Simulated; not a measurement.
# CH7AlBN: the cost of one run

All numbers are computed with an electronic-structure code, driven from Python. Level of theory: MP2/6-31G*.

### Step 1. Starting point

Bond lengths: N1–C2 1.429 Å, C2–B3 1.569 Å, B3–Al4 2.073 Å, N1–H5 1.019 Å, N1–H6 1.121 Å, C2–H7 1.080 Å, C2–H8 1.144 Å, B3–H9 1.248 Å, Al4–H10 1.586 Å, Al4–H11 1.603 Å. Angles (14 of 15 angles, heavy atoms first): N1–C2–B3 108.5°, C2–B3–Al4 121.8°, N1–C2–H7 111.9°, N1–C2–H8 109.2°, B3–C2–H7 107.5°, B3–C2–H8 109.2°, C2–N1–H5 111.5°, C2–N1–H6 106.5°, C2–B3–H9 120.2°, Al4–B3–H9 117.8°, B3–Al4–H10 120.9°, B3–Al4–H11 117.4°, H7–C2–H8 110.5°, H5–N1–H6 102.9°.

No structure file is read: the coordinates are typed or built in the script.

### Step 2. The script

File run_bde.py:

```python
"""X-H bond energies of CH7AlBN without relaxation."""

import dft as az

BASIS = "6-31G*"
LEVEL = "mp2"


def energy(molecule, charge=0, unpaired=0):
    calc = (
        molecule.calculation()
        .basis(gaussian=BASIS)
        .correlation(LEVEL)
    )
    if charge:
        calc = calc.charge(charge)
    if unpaired:
        calc = calc.spin("collinear", total=unpaired)
    return calc.run(threads=1).report["free_energy_ev"]

def without(molecule, index):
    rest = az.Crystal.molecule()
    for i, site in enumerate(molecule.cartesian_sites):
        if i != index:
            rest = rest.atom(site.symbol, site.position_ang)
    return rest


def main() -> None:
    mol = (
        az.Crystal.molecule()
        .atom("N", (-0.5235, 1.8478, 0.6532))
        .atom("C", (-0.452, 0.7204, -0.2225))
        .atom("B", (0.2561, -0.4557, 0.5374))
        .atom("Al", (0.6934, -2.2548, -0.3959))
        .atom("H", (0.3772, 2.3177, 0.7308))
        .atom("H", (-1.1614, 2.6118, 0.1383))
        .atom("H", (-1.4329, 0.3743, -0.5145))
        .atom("H", (0.1649, 0.9989, -1.1445))
        .atom("H", (0.6591, -0.2946, 1.7077))
        .atom("H", (1.3628, -3.4465, 0.4076))
        .atom("H", (0.1217, -2.4762, -1.8771))
    )

    whole = energy(mol, 0)
    hydrogen = energy(az.Crystal.molecule().atom("H", (0, 0, 0)), 0, 1)
    print(f"E(molecule) = {whole:.5f} eV, E(H) = {hydrogen:.5f} eV")
    for index in [5, 7, 8]:
        radical = energy(without(mol, index), 0, 1)
        print(f"H{index}: homolysis {23.060548 * (radical + hydrogen - whole):.1f} kcal/mol")


if __name__ == "__main__":
    main()
```

### Step 3. The calls as engine input

The package turns the script's settings into the engine's input (first run):

```yaml
crystal:
  periodic: [false, false, false]
  atoms:
    - { symbol: "N", position_ang: [-0.5235, 1.8478, 0.6532] }
    - { symbol: C, position_ang: [-0.452, 0.7204, -0.2225] }
    - { symbol: B, position_ang: [0.2561, -0.4557, 0.5374] }
    - { symbol: Al, position_ang: [0.6934, -2.2548, -0.3959] }
    - { symbol: H, position_ang: [0.3772, 2.3177, 0.7308] }
    - { symbol: H, position_ang: [-1.1614, 2.6118, 0.1383] }
    - { symbol: H, position_ang: [-1.4329, 0.3743, -0.5145] }
    - { symbol: H, position_ang: [0.1649, 0.9989, -1.1445] }
    - { symbol: H, position_ang: [0.6591, -0.2946, 1.7077] }
    - { symbol: H, position_ang: [1.3628, -3.4465, 0.4076] }
    - { symbol: H, position_ang: [0.1217, -2.4762, -1.8771] }
basis:
  gaussian:
    orbitals: "6-31G*"
correlation:
  method: mp2
```

### Step 4. Launch

Command:

```
$ python run_bde.py
```

**Question.** How long does this script take on 1 thread of Arm Neoverse V1, shared host, and how much memory does it need?

About 11 s, with a peak of 0.23 GiB.
